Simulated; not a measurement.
# CoRhC4N4: from a guess to a relaxed structure, part 2 of 3

Aim: relax a trial structure of CoRhC4N4 and see where it ends.

DFT PBE, scalar-relativistic, plane waves, PAW.

**3. Coarse relaxation**

Contents of input.yaml:

```yaml
crystal:
  lattice:
    - [7.20471099, 0.0, 0.0]
    - [0.0, 7.20471099, 0.0]
    - [0.0, 0.0, 3.95312447]
  atoms:
    - { symbol: Co, position: [0.5, 0.5, 0.0], spin: 3.0 }
    - { symbol: Rh, position: [0.0, 0.0, 0.0], spin: 1.0 }
    - { symbol: C, position: [0.18814408, 0.81185592, 0.0] }
    - { symbol: C, position: [0.81185592, 0.18814408, 0.0] }
    - { symbol: C, position: [0.18814408, 0.18814408, 0.0] }
    - { symbol: C, position: [0.81185592, 0.81185592, 0.0] }
    - { symbol: "N", position: [0.3029738, 0.6970262, 0.0] }
    - { symbol: "N", position: [0.6970262, 0.3029738, 0.0] }
    - { symbol: "N", position: [0.3029738, 0.3029738, 0.0] }
    - { symbol: "N", position: [0.6970262, 0.6970262, 0.0] }
basis:
  ecutwfc: 420
kpoints:
  mp_grid: { grid: [4, 4, 4] }
hamiltonian:
  xc: pbe
scf:
  occupations: { method: gaussian, width: 0.1 }
  lower_state_search: "off"
output:
  forces: true
  stress: true
  eigenvalues: true
  populations: true
magnetization:
  spin_polarized: true
relax:
  adjacent_minimum: "off"
  f_tol: 0.04
  max_steps: 70
  cell: { stress_tol: 0.4 }
```

On the command line:

```
$ dft run input.yaml --threads 1 --pin off --max-ram 2560MiB --backend cpu --events-out ev --progress --plain --runs-dir out
```

What it wrote:

```text
Warning: RAYON_NUM_THREADS=1 ignored (pool sized by the plan → 1); use --threads N
Engine: dft, x86_64-unknown-linux-gnu
Pseudopotentials: kind: paw
Pseudopotential: Co, paw, valence charge 17, recommended cutoff 420 eV (normal), Co.paw
Pseudopotential: Rh, paw, valence charge 17, recommended cutoff 420 eV (normal), Rh.paw
Pseudopotential: C, paw, valence charge 4, recommended cutoff 420 eV (normal), C.paw
Pseudopotential: N, paw, valence charge 5, recommended cutoff 420 eV (normal), N.paw
Functional definition: PBE
  parameter kappa = 0.804
  parameter beta = 0.06672455060314922
  exchange = pbe_x(kappa = kappa, mu = beta*pi^2/3)
  correlation = pbe_c(beta = beta)
Crystal: 10 atoms, lattice volume = 205.198 Å³
Basis set: ecut = 420 eV, 4005 PW (Γ), exchange–correlation on 100×100×54 points (8 copies of the dense FFT grid, shifted against one another)
Bands: 47, of which v1, the nominal top of the filled ones, is band 35 counted from 1 (34 counted from 0)
Symmetry: 16 space group operations
Space group: P4/mmm (ITA 123), of the structure as read, at distance tolerance 5.9e-5 Å
Magnetic group: BNS 123.339 (UNI 999), of the structure as read, at distance tolerance 5.9e-5 Å
k-points: 18 of 64
Non-local potential: Co, projectors of the file, l = 0: 3, l = 1: 2, l = 2: 3, l = 3: 1
Non-local potential: Rh, projectors of the file, l = 0: 3, l = 1: 2, l = 2: 2, l = 3: 1
Non-local potential: C, projectors of the file, l = 0: 2, l = 1: 2, l = 2: 1
Non-local potential: N, projectors of the file, l = 0: 2, l = 1: 2, l = 2: 1
PAW form: soft (Blöchl's): semilocal exchange-correlation on the pseudo side does not see the compensation charge
PAW one-centre angular grid: Co, 590 points (default); XC on 64 Gauss nodes
PAW one-centre angular grid: Rh, 590 points (default); XC on 64 Gauss nodes
PAW one-centre angular grid: C, 110 points (default); XC on 64 Gauss nodes
PAW one-centre angular grid: N, 110 points (default); XC on 64 Gauss nodes
Initial density: superposition of atomic densities (chi_scale 0.1, normalization cell, long waves kept (reshape's long-wave potential 0.41 eV rms))
Starting moments: Σ|m| = 4 μB on 2 of 10 sites
Initial wavefunctions: pseudopotential atomic-orbital guess
Functional: x = pbe(κ = 0.804, μ = 0.2195149727645171), c = pbe(β = 0.06672455060314922)
SCF iter   1: F=—  HF=-14090.734944 eV  |F-HF|=—  |Δ(HF+E_count)|=         —  Δρ=2.35e-1 (↑9.06e-2 ↓2.35e-1)  dr2=2.72e2  dr2_m=1.57e1  M=1.722 μB ∫|m|=1.897 μB  β_m=0.30  ethr=3.10e-3  ⟨swp⟩=6.2  Hψ=7343  notcnv=0
preconditioner: auto → none  [metal: Δε(μ)=0.005 eV  Ē_g=11.966 eV  σ=0.100 eV  W_gap=0.03  n_scr=38 (ndim 8)  ℏωp=19.0 eV  f_vac=0.239  D(μ)=3.82/eV (n_scr^D=22)  sad-step TF]
SCF iter   2: F=—  HF=-14072.183607 eV  |F-HF|=—  |Δ(HF+E_count)|=    1.86e1  Δρ=1.09e-1 (↑1.03e-1 ↓1.09e-1)  dr2=6.41e1  dr2_m=7.53e-1  M=2.009 μB ∫|m|=2.401 μB  β_m=0.30  ethr=3.10e-3  ⟨swp⟩=4.0  Hψ=4295  notcnv=0  defer=144
SCF iter   3: F=—  HF=-14065.083579 eV  |F-HF|=—  |Δ(HF+E_count)|=    7.10e0  Δρ=4.04e-2 (↑3.34e-2 ↓4.04e-2)  dr2=9.87e0  dr2_m=5.62e-1  M=2.000 μB ∫|m|=2.191 μB  β_m=0.30  ethr=3.10e-3  ⟨swp⟩=4.0  Hψ=4172  notcnv=0  defer=156
SCF iter   4: F=—  HF=-14064.212369 eV  |F-HF|=—  |Δ(HF+E_count)|=   8.71e-1  Δρ=4.92e-2 (↑3.53e-2 ↓4.92e-2)  dr2=9.51e0  dr2_m=2.12e0  M=1.500 μB ∫|m|=1.792 μB  β_m=0.30  ethr=3.10e-3  ⟨swp⟩=3.2  Hψ=3429  notcnv=0  defer=139
SCF iter   5: F=—  HF=-14064.453221 eV  |F-HF|=—  |Δ(HF+E_count)|=   2.41e-1  Δρ=5.85e-2 (↑2.47e-2 ↓5.85e-2)  dr2=1.46e1  dr2_m=8.28e-1  M=2.001 μB ∫|m|=2.288 μB  β_m=0.30  ethr=3.10e-3  ⟨swp⟩=3.4  Hψ=3257  notcnv=0  defer=146
SCF iter   6: F=—  HF=-14063.733166 eV  |F-HF|=—  |Δ(HF+E_count)|=   7.20e-1  Δρ=1.49e-2 (↑1.21e-2 ↓1.49e-2)  dr2=2.23e-1  dr2_m=2.76e-1  M=1.538 μB ∫|m|=1.803 μB  β_m=0.30  ethr=3.10e-3  ⟨swp⟩=2.6  Hψ=2431  notcnv=0  defer=113
SCF iter   7: F=—  HF=-14063.779837 eV  |F-HF|=—  |Δ(HF+E_count)|=   4.67e-2  Δρ=9.81e-3 (↑9.81e-3 ↓9.47e-3)  dr2=6.39e-1  dr2_m=4.42e-2  M=1.769 μB ∫|m|=1.993 μB  β_m=0.30  ethr=3.19e-4  ⟨swp⟩=2.3  Hψ=2690  notcnv=0  defer=129
SCF iter   8: F=—  HF=-14063.796937 eV  |F-HF|=—  |Δ(HF+E_count)|=   1.71e-2  Δρ=1.38e-2 (↑7.06e-3 ↓1.38e-2)  dr2=2.50e-1  dr2_m=1.81e-1  M=1.506 μB ∫|m|=1.742 μB  β_m=0.30  ethr=3.19e-4  ⟨swp⟩=2.2  Hψ=2018  notcnv=0  defer=129
SCF iter   9: F=—  HF=-14063.798170 eV  |F-HF|=—  |Δ(HF+E_count)|=   1.23e-3  Δρ=5.32e-3 (↑5.32e-3 ↓3.78e-3)  dr2=3.79e-2  dr2_m=3.08e-2  M=1.565 μB ∫|m|=1.789 μB  β_m=0.30  ethr=3.19e-4  ⟨swp⟩=2.0  Hψ=2011  notcnv=0  defer=124
SCF iter  10: F=—  HF=-14063.806007 eV  |F-HF|=—  |Δ(HF+E_count)|=   7.84e-3  Δρ=3.59e-3 (↑3.59e-3 ↓3.42e-3)  dr2=7.18e-2  dr2_m=1.23e-2  M=1.593 μB ∫|m|=1.806 μB  β_m=0.30  ethr=5.42e-5  ⟨swp⟩=1.0  Hψ=1560  notcnv=0  defer=124
SCF iter  11: F=—  HF=-14063.807900 eV  |F-HF|=—  |Δ(HF+E_count)|=   1.89e-3  Δρ=4.65e-3 (↑3.49e-3 ↓4.65e-3)  dr2=9.07e-3  dr2_m=2.87e-2  M=1.514 μB ∫|m|=1.727 μB  β_m=0.30  ethr=5.42e-5  ⟨swp⟩=1.1  Hψ=1566  notcnv=0  defer=124
SCF iter  12: F=—  HF=-14063.811666 eV  |F-HF|=—  |Δ(HF+E_count)|=   3.77e-3  Δρ=2.81e-3 (↑2.44e-3 ↓2.81e-3)  dr2=1.23e-3  dr2_m=1.28e-2  M=1.519 μB ∫|m|=1.724 μB  β_m=1.00  ethr=1.30e-5  ⟨swp⟩=1.6  Hψ=1703  notcnv=0  defer=124
SCF iter  13: F=—  HF=-14063.816242 eV  |F-HF|=—  |Δ(HF+E_count)|=   4.58e-3  Δρ=2.06e-3 (↑3.63e-4 ↓2.06e-3)  dr2=4.20e-3  dr2_m=1.89e-3  M=1.509 μB ∫|m|=1.706 μB  β_m=0.30  ethr=1.75e-6  ⟨swp⟩=2.0  Hψ=2968  notcnv=0  defer=124
SCF iter  14: F=—  HF=-14063.820950 eV  |F-HF|=—  |Δ(HF+E_count)|=   4.71e-3  Δρ=2.74e-3 (↑3.86e-4 ↓2.74e-3)  dr2=5.88e-3  dr2_m=3.04e-3  M=1.509 μB ∫|m|=1.703 μB  β_m=0.30  ethr=1.75e-6  ⟨swp⟩=2.0  Hψ=1639  notcnv=0  defer=124
Mixer restart at iter 14: flushing history
spin-set hold released at iteration 14 (site moments contracting): the magnetisation degrees of freedom join the quasi-Newton model from the next iteration; the mixer history was flushed
SCF iter  15: F=—  HF=-14063.828584 eV  |F-HF|=—  |Δ(HF+E_count)|=   7.63e-3  Δρ=4.95e-3 (↑1.20e-3 ↓4.95e-3)  dr2=7.64e-2  dr2_m=8.26e-3  M=1.554 μB ∫|m|=1.742 μB  β_m=0.23  ethr=1.75e-6  ⟨swp⟩=2.0  Hψ=2796  notcnv=0  defer=124  recentre
SCF iter  16: F=—  HF=-14063.828196 eV  |F-HF|=—  |Δ(HF+E_count)|=   3.88e-4  Δρ=4.47e-3 (↑9.35e-4 ↓4.47e-3)  dr2=5.32e-2  dr2_m=7.08e-3  M=1.503 μB ∫|m|=1.695 μB  β_m=0.03  ethr=1.75e-6  ⟨swp⟩=2.1  Hψ=3151  notcnv=0  defer=110
SCF iter  17: F=—  HF=-14063.829737 eV  |F-HF|=—  |Δ(HF+E_count)|=   1.54e-3  Δρ=2.75e-3 (↑2.48e-4 ↓2.75e-3)  dr2=2.79e-3  dr2_m=3.47e-3  M=1.515 μB ∫|m|=1.707 μB  β_m=0.10  ethr=1.75e-6  ⟨swp⟩=2.0  Hψ=2930  notcnv=0  defer=110
SCF iter  18: F=—  HF=-14063.836137 eV  |F-HF|=—  |Δ(HF+E_count)|=   6.40e-3  Δρ=2.29e-3 (↑1.36e-4 ↓2.29e-3)  dr2=4.54e-3  dr2_m=2.50e-3  M=1.525 μB ∫|m|=1.716 μB  β_m=0.22  ethr=1.75e-6  ⟨swp⟩=2.0  Hψ=2748  notcnv=0  defer=110
SCF iter  19: F=—  HF=-14063.841237 eV  |F-HF|=—  |Δ(HF+E_count)|=   5.10e-3  Δρ=1.20e-3 (↑2.40e-4 ↓1.20e-3)  dr2=2.09e-3  dr2_m=8.35e-4  M=1.533 μB ∫|m|=1.721 μB  β_m=0.28  ethr=1.75e-6  ⟨swp⟩=2.0  Hψ=2956  notcnv=0  defer=110
SCF iter  20: F=—  HF=-14063.841144 eV  |F-HF|=—  |Δ(HF+E_count)|=   9.22e-5  Δρ=8.00e-4 (↑2.69e-4 ↓8.00e-4)  dr2=1.08e-3  dr2_m=4.61e-4  M=1.531 μB ∫|m|=1.720 μB  β_m=0.59  ethr=1.75e-6  ⟨swp⟩=1.4  Hψ=1740  notcnv=0  defer=110
SCF iter  21: F=—  HF=-14063.841062 eV  |F-HF|=—  |Δ(HF+E_count)|=   8.24e-5  Δρ=2.44e-4 (↑1.61e-4 ↓2.44e-4)  dr2=1.28e-4  dr2_m=3.02e-5  M=1.524 μB ∫|m|=1.713 μB  β_m=0.48  ethr=1.54e-6  ⟨swp⟩=1.4  Hψ=1606  notcnv=0  defer=110
SCF iter  22: F=—  HF=-14063.841096 eV  |F-HF|=—  |Δ(HF+E_count)|=   3.40e-5  Δρ=8.31e-5 (↑5.60e-5 ↓8.31e-5)  dr2=2.81e-6  dr2_m=6.43e-6  M=1.526 μB ∫|m|=1.714 μB  β_m=0.74  ethr=1.82e-7  ⟨swp⟩=2.0  Hψ=2761  notcnv=0  defer=110
SCF iter  23: F=—  HF=-14063.840969 eV  |F-HF|=—  |Δ(HF+E_count)|=   1.27e-4  Δρ=5.63e-5 (↑2.83e-5 ↓5.63e-5)  dr2=3.93e-6  dr2_m=2.15e-6  M=1.525 μB ∫|m|=1.713 μB  β_m=0.82  ethr=4.01e-9  ⟨swp⟩=2.0  Hψ=2847  notcnv=0  defer=110
SCF iter  24: F=—  HF=-14063.840972 eV  |F-HF|=—  |Δ(HF+E_count)|=   3.31e-6  Δρ=4.19e-5 (↑4.19e-5 ↓3.34e-5)  dr2=1.24e-5  dr2_m=3.61e-7  M=1.525 μB ∫|m|=1.713 μB  β_m=0.57  ethr=4.01e-9  ⟨swp⟩=2.7  Hψ=2885  notcnv=0  defer=110
SCF iter  25: F=—  HF=-14063.840970 eV  |F-HF|=—  |Δ(HF+E_count)|=   1.92e-6  Δρ=7.37e-6 (↑7.37e-6 ↓5.85e-6)  dr2=2.69e-7  dr2_m=3.50e-8  M=1.525 μB ∫|m|=1.713 μB  β_m=0.65  ethr=4.01e-9  ⟨swp⟩=2.0  Hψ=2536  notcnv=0  defer=110
SCF iter  26: F=-14063.840970 eV  HF=-14063.840970 eV  |F-HF|=2.61e-9  |Δ(HF+E_count)|=   4.29e-9  Δρ=1.69e-6 (↑1.69e-6 ↓1.37e-6)  dr2=7.04e-9  dr2_m=2.21e-9  M=1.525 μB ∫|m|=1.713 μB  ethr=1.43e-10  ⟨swp⟩=10.0  Hψ=7826  notcnv=0
SCF 1 converged in 26 iterations: F = -14063.840970 eV  dr2 = 7.04e-9
relax step   1: F+E_penalty+E_count = -14063.84097027 eV  Δ(F+E_penalty+E_count) = +0.000e0 eV  max|allowed force component| = 1.452e0 eV/Å  Δτ_max = 0.0000 Å  P = -1.618 GPa  Ω = 205.198 Å³  (26 SCF iters, dr2 threshold 1.00e-7 eV, accepted)
[... from here on, the SCF cycles and remarks between the steps are left out ...]
relax step   2: F+E_penalty+E_count = -14064.70145418 eV  Δ(F+E_penalty+E_count) = -8.605e-1 eV  max|allowed force component| = 7.476e-1 eV/Å  Δτ_max = 0.0778 Å  P = -2.271 GPa  Ω = 192.211 Å³  energy of the carried Pulay correction = +2.581e-2 eV  (12 SCF iters, dr2 threshold 1.00e-6 eV, accepted)
relax step   3: F+E_penalty+E_count = -14064.99569854 eV  Δ(F+E_penalty+E_count) = -2.942e-1 eV  max|allowed force component| = 3.185e-1 eV/Å  Δτ_max = 0.0713 Å  P = +0.627 GPa  Ω = 176.134 Å³  energy of the carried Pulay correction = +6.022e-2 eV  (13 SCF iters, dr2 threshold 1.00e-6 eV, accepted)
relax step   4: F+E_penalty+E_count = -14065.13668127 eV  Δ(F+E_penalty+E_count) = -1.410e-1 eV  max|allowed force component| = 1.440e-1 eV/Å  Δτ_max = 0.0088 Å  P = -0.327 GPa  Ω = 168.074 Å³  energy of the carried Pulay correction = +7.858e-2 eV  (12 SCF iters, dr2 threshold 1.00e-6 eV, accepted)
relax step   5: F+E_penalty+E_count = -14065.22624599 eV  Δ(F+E_penalty+E_count) = -8.956e-2 eV  max|allowed force component| = 3.724e-2 eV/Å  Δτ_max = 0.0054 Å  P = -0.166 GPa  Ω = 158.794 Å³  energy of the carried Pulay correction = +1.007e-1 eV  (13 SCF iters, dr2 threshold 1.00e-6 eV, accepted)
relax step   6: F+E_penalty+E_count = -14065.23045116 eV  Δ(F+E_penalty+E_count) = -4.205e-3 eV  max|allowed force component| = 1.217e-1 eV/Å  Δτ_max = 0.0018 Å  P = -0.300 GPa  Ω = 157.837 Å³  energy of the carried Pulay correction = +1.031e-1 eV  (9 SCF iters, dr2 threshold 4.45e-7 eV, accepted)
relax step   7: F+E_penalty+E_count = -14065.23534353 eV  Δ(F+E_penalty+E_count) = -4.892e-3 eV  max|allowed force component| = 3.662e-2 eV/Å  Δτ_max = 0.0018 Å  P = +0.081 GPa  Ω = 156.327 Å³  energy of the carried Pulay correction = +1.068e-1 eV  (9 SCF iters, dr2 threshold 9.25e-7 eV, accepted)
relax step   8: F+E_penalty+E_count = -14065.20297392 eV  Δ(F+E_penalty+E_count) = +3.237e-2 eV  max|allowed force component| = 3.947e-2 eV/Å  Δτ_max = 0.0000 Å  P = -0.227 GPa  Ω = 156.327 Å³  stress off target by 2.88e-1 GPa  SCF on the basis re-selected at this cell (its energy is not comparable with the rows above)  (9 SCF iters)
basis re-selected at this cell: Δ(F+E_penalty+E_count) = +3.237e-2 eV, ΔP = -0.308 GPa vs the last step (what re-selecting the basis moved, of the pressure what is left beyond the Pulay correction that the steps carried, after the strain that the cell walked since its last selection, with what the two solves' SCF thresholds leave and, on support functions, any second-order correction that the steps lacked; it is no measure of the basis error at this ecutwfc). The dense FFT grid was sized anew with the basis: this SCF ran on 48×48×24 points, the steps before it on 50×50×27, so part of this shift can come from that change (see relax.cell in the input reference). This SCF's stress stands 2.88e-1 GPa from its target on what of the cell is left free (relax.cell.stress_tol is 4.00e-1 GPa) and its largest allowed force component is 3.95e-2 eV/Å (relax.f_tol is 4.00e-2 eV/Å): within both
SCF converged after 9 iterations
Magnetization: 1.5000 μB (35.7500 up, 34.2500 down)
Absolute magnetization: 1.6644 μB (∫|ρ↑−ρ↓|, with the PAW one-centre terms)
Spin contamination: 0.0142 ħ² per cell (⟨S²⟩ above its minimum at these occupations)
Per-site moments (μB) at R_I (Å): [(1.0649509002559567, 0.7565358737104948), (0.1600196115269642, 0.8166061468160832), (0.0035679344216743704, 0.4825761020596168), (0.0035679344216743404, 0.4825761020596168), (0.0035679344216743986, 0.48257610205961693), (0.0035679344216743795, 0.4825761020596167), (0.006962496871272634, 0.4825761020596168), (0.006962496871272635, 0.4825761020596168), (0.006962496871272596, 0.48257610205961693), (0.0069624968712726195, 0.4825761020596167)]
Free energy (F): -14065.202974 eV
Harris-Foulkes:  -14065.202974 eV  (|F-HF|=5.93e-10)
Internal energy: -14065.185083 eV  (E = F + TS)
E sigma→0 (E₀):  -14065.194029 eV
Entropy (-TS):   -0.017891 eV (-1.789 meV/atom)
Fermi energy:    2.817352 eV
--- Per-component energies (eV) ---
  E_band       = -1079.879353
  E_kinetic    = 1879.627858
  E_local      = -10693.288874  (includes V_loc(G=0)·N_el)
  E_nonlocal   = 1102.237999
  E_hartree    = 4245.377265
  E_xc         = -798.643822
  E_vxc        = -1006.574228  (∫ρ·V_xc dr)
  E_paw        = -6002.874066  (= ΣΔE_a)
  E_vpaw       = -852.637434  (= ΣTr[D̂ρ^β])
  E_aug_tail   = 0.001364  (compensation charges beyond the density's cutoff)
  E_ewald      = -3797.622807
  E_smearing   = -0.017891  (= −TS)
  E_closure    = -0.000000  (closes the sum)
  Σ components = -14065.202974   (vs F -14065.202974, Δ=0.00e0)
--- Forces (eV/Å), atoms counted from 1 ---
  atom   1  Co    -0.00000000     0.00000000     0.00000000
  atom   2  Rh    -0.00000000    -0.00000000     0.00000000
  atom   3  C     -0.03947306     0.03947306     0.00000000
  atom   4  C      0.03947306    -0.03947306     0.00000000
  atom   5  C     -0.03947306    -0.03947306     0.00000000
  atom   6  C      0.03947306     0.03947306     0.00000000
  atom   7  N      0.03416030    -0.03416030     0.00000000
  atom   8  N     -0.03416030     0.03416030     0.00000000
  atom   9  N      0.03416030     0.03416030     0.00000000
  atom  10  N     -0.03416030    -0.03416030     0.00000000
  max |Σ_I F_I| component: 2.78e-17 eV/Å
--- Stress (GPa, compression-positive) ---
       -0.196246       0.000000       0.000000
        0.000000      -0.196246       0.000000
        0.000000       0.000000      -0.287693
  P = ⅓ Tr σ = -0.2267 GPa (-2.267 kbar)
--- Band table (eV; the first three rows and the last of 36) ---
  k-point 0 ↑: bands = ["-93.1347", "-75.2840", "-56.4879", "-56.4879", "-56.1571", "-43.3006", "-43.3006", "-42.8805", "-14.6712", "-14.3820", "-14.3820", "-14.2635", "-6.2184", "-4.8189", "-4.0030", "-4.0030", "-3.6382", "-3.1803", "-2.3555", "-0.7034", "-0.7034", "-0.4115", "-0.4115", "-0.1043", "-0.1043", "0.1607", "0.1887", "0.6168", "0.6851", "0.7282", "0.7529", "1.2033", "1.2033", "2.2517", "2.5390", "2.5390", "4.5261", "7.7785", "7.9070", "7.9285", "7.9285", "7.9449", "9.3137", "9.5261", "9.9215", "9.9215", "10.2832"]
[... 3 lines left out ...]
--- Relaxed structure (7 steps of the walk, 7 accepted, 1 SCFs on fresh bases) ---
  F+E_penalty+E_count = -14065.20297392 eV   max|allowed force component| = 3.947e-2 eV/Å   (the final SCF, on the basis selected at the relaxed cell)
  cell:  # Å, volume = 156.3270 Å³
    - [7.047816846975889, -7.958119154470993e-34, 0.0]
    - [1.4519432175593728e-34, 7.047816846975889, 0.0]
    - [0.0, 0.0, 3.1472039787116532]
  atoms:
    - { symbol: Co, position: [0.5, 0.5, 0.0] }
    - { symbol: Rh, position: [1.294172479134425e-19, 1.6854339263146004e-19, 0.0] }
    - { symbol: C, position: [0.19861821955160675, 0.8013817804483934, 0.0] }
    - { symbol: C, position: [0.8013817804483934, 0.19861821955160675, 0.0] }
    - { symbol: C, position: [0.19861821955160675, 0.19861821955160675, 0.0] }
    - { symbol: C, position: [0.8013817804483934, 0.8013817804483934, 0.0] }
    - { symbol: N, position: [0.31599231300283154, 0.6840076869971686, 0.0] }
    - { symbol: N, position: [0.6840076869971686, 0.31599231300283154, 0.0] }
    - { symbol: N, position: [0.31599231300283154, 0.31599231300283154, 0.0] }
    - { symbol: N, position: [0.6840076869971686, 0.6840076869971686, 0.0] }
--- Löwdin populations: 10 sites ---
  site symbol       q [e]    m [muB]
     0     Co     16.0940     1.1643
     1     Rh     16.4489     0.2141
     2      C      4.0163     0.0112
     3      C      4.0163     0.0112
     4      C      4.0163     0.0112
     5      C      4.0163     0.0112
     6      N      5.2294     0.0200
     7      N      5.2294     0.0200
     8      N      5.2294     0.0200
     9      N      5.2294     0.0200
  spilling = 0.006777 (of n_electrons = 70.000000)
```

It took 2.7 min on 1 thread of Intel Xeon 6975P-C (Granite Rapids), shared host; peak memory 0.68 GiB.

The steps of the relaxation:

```csv
step,E - E(step 1) (eV/cell),largest force component (eV/Å),pressure (GPa),volume (Å³)
1,0.0000,1.4525,-1.62,205.20
2,-0.8605,0.7476,-2.27,192.21
3,-1.1547,0.3185,0.63,176.13
4,-1.2957,0.1440,-0.33,168.07
5,-1.3853,0.0372,-0.17,158.79
6,-1.3895,0.1217,-0.30,157.84
7,-1.3944,0.0366,0.08,156.33
8,-1.3620,0.0395,-0.23,156.33
```

Step 1 is the start. Step 8 repeats the geometry before it on a plane-wave basis chosen anew for that cell, so its energy need not be comparable with the rows above.

|  | before | after | change |
| --- | --- | --- | --- |
| a (Å) | 7.205 | 7.048 | -2.2 % |
| b (Å) | 7.205 | 7.048 | -2.2 % |
| c (Å) | 3.953 | 3.147 | -20.4 % |
| volume (Å³/atom) | 20.52 | 15.63 | -23.8 % |
| shortest distance (Å) | 1.170 | 1.170 | 0.0 % |
| space group (0.01 Å) | P4/mmm | P4/mmm | same |

The run keeps the 16 symmetry operations of the start, so it could not have lowered the symmetry.

Site by site:

| atom | moment in the atom's sphere (μB) | Löwdin electrons |
| --- | --- | --- |
| Co1 | 1.06 | 16.09 |
| Rh2 | 0.16 | 16.45 |
| C3 | 0.00 | 4.02 |
| C4 | 0.00 | 4.02 |
| C5 | 0.00 | 4.02 |
| C6 | 0.00 | 4.02 |
| N7 | 0.01 | 5.23 |
| N8 | 0.01 | 5.23 |
| N9 | 0.01 | 5.23 |
| N10 | 0.01 | 5.23 |

The Löwdin counts miss 0.47 of the 70 electrons, which the atomic orbitals do not span, so they are no charges.

**4. Another rough relaxation**

The end of the coarse run is made exact in the group found at a tolerance of 0.06 Å and reduced to its primitive cell.

Contents of input.yaml:

```yaml
crystal:
  lattice:
    - [7.047816847, 0.0, 0.0]
    - [0.0, 7.047816847, 0.0]
    - [0.0, 0.0, 3.1472039787]
  atoms:
    - { symbol: Co, position: [0.5, 0.5, 0.0], spin: 1.17 }
    - { symbol: Rh, position: [0.0, 0.0, 0.0], spin: 0.18 }
    - { symbol: C, position: [0.1986182196, 0.8013817804, 0.0] }
    - { symbol: C, position: [0.8013817804, 0.1986182196, 0.0] }
    - { symbol: C, position: [0.1986182196, 0.1986182196, 0.0] }
    - { symbol: C, position: [0.8013817804, 0.8013817804, 0.0] }
    - { symbol: "N", position: [0.315992313, 0.684007687, 0.0] }
    - { symbol: "N", position: [0.684007687, 0.315992313, 0.0] }
    - { symbol: "N", position: [0.315992313, 0.315992313, 0.0] }
    - { symbol: "N", position: [0.684007687, 0.684007687, 0.0] }
basis:
  ecutwfc: 420
kpoints:
  mp_grid: { grid: [4, 4, 6] }
hamiltonian:
  xc: pbe
scf:
  occupations: { method: gaussian, width: 0.1 }
  lower_state_search: "off"
output:
  forces: true
  stress: true
  eigenvalues: true
  populations: true
magnetization:
  spin_polarized: true
relax:
  adjacent_minimum: "off"
  f_tol: 0.04
  max_steps: 70
  cell: { stress_tol: 0.4 }
```

On the command line:

```
$ dft run input.yaml --threads 1 --pin off --max-ram 2560MiB --backend cpu --events-out ev --progress --plain --runs-dir out
```

What it wrote, cut to the lines that bear on the results:

```text
[...]
relax step   2: F+E_penalty+E_count = -14065.11343171 eV  Δ(F+E_penalty+E_count) = -2.166e-8 eV  max|allowed force component| = 8.597e-3 eV/Å  Δτ_max = 0.0000 Å  P = -0.072 GPa  Ω = 156.327 Å³  stress off target by 8.20e-2 GPa  SCF on the basis re-selected at this cell (its energy is not [...]
SCF converged after 6 iterations
Magnetization: 1.6664 μB (35.8332 up, 34.1668 down)
[...]
--- Löwdin populations: 10 sites ---
  site symbol       q [e]    m [muB]
     0     Co     16.0923     1.1517
     1     Rh     16.4232     0.3959
     2      C      4.0236     0.0055
     3      C      4.0236     0.0055
     4      C      4.0236     0.0055
     5      C      4.0236     0.0055
     6      N      5.2287     0.0240
     7      N      5.2287     0.0240
     8      N      5.2287     0.0240
     9      N      5.2287     0.0240
  spilling = 0.006791 (of n_electrons = 70.000000)
```

Run time: 36 s. Hardware: 1 thread of Intel Xeon 6975P-C (Granite Rapids), shared host; peak memory 0.64 GiB.

By site:

| atom | moment in the atom's sphere (μB) | Löwdin electrons |
| --- | --- | --- |
| Co1 | 1.03 | 16.09 |
| Rh2 | 0.27 | 16.42 |
| C3 | 0.00 | 4.02 |
| C4 | 0.00 | 4.02 |
| C5 | 0.00 | 4.02 |
| C6 | 0.00 | 4.02 |
| N7 | 0.01 | 5.23 |
| N8 | 0.01 | 5.23 |
| N9 | 0.01 | 5.23 |
| N10 | 0.01 | 5.23 |

The Löwdin counts miss 0.48 of the 70 electrons, which the atomic orbitals do not span, so they are no charges.

[end of part 2 of 3]
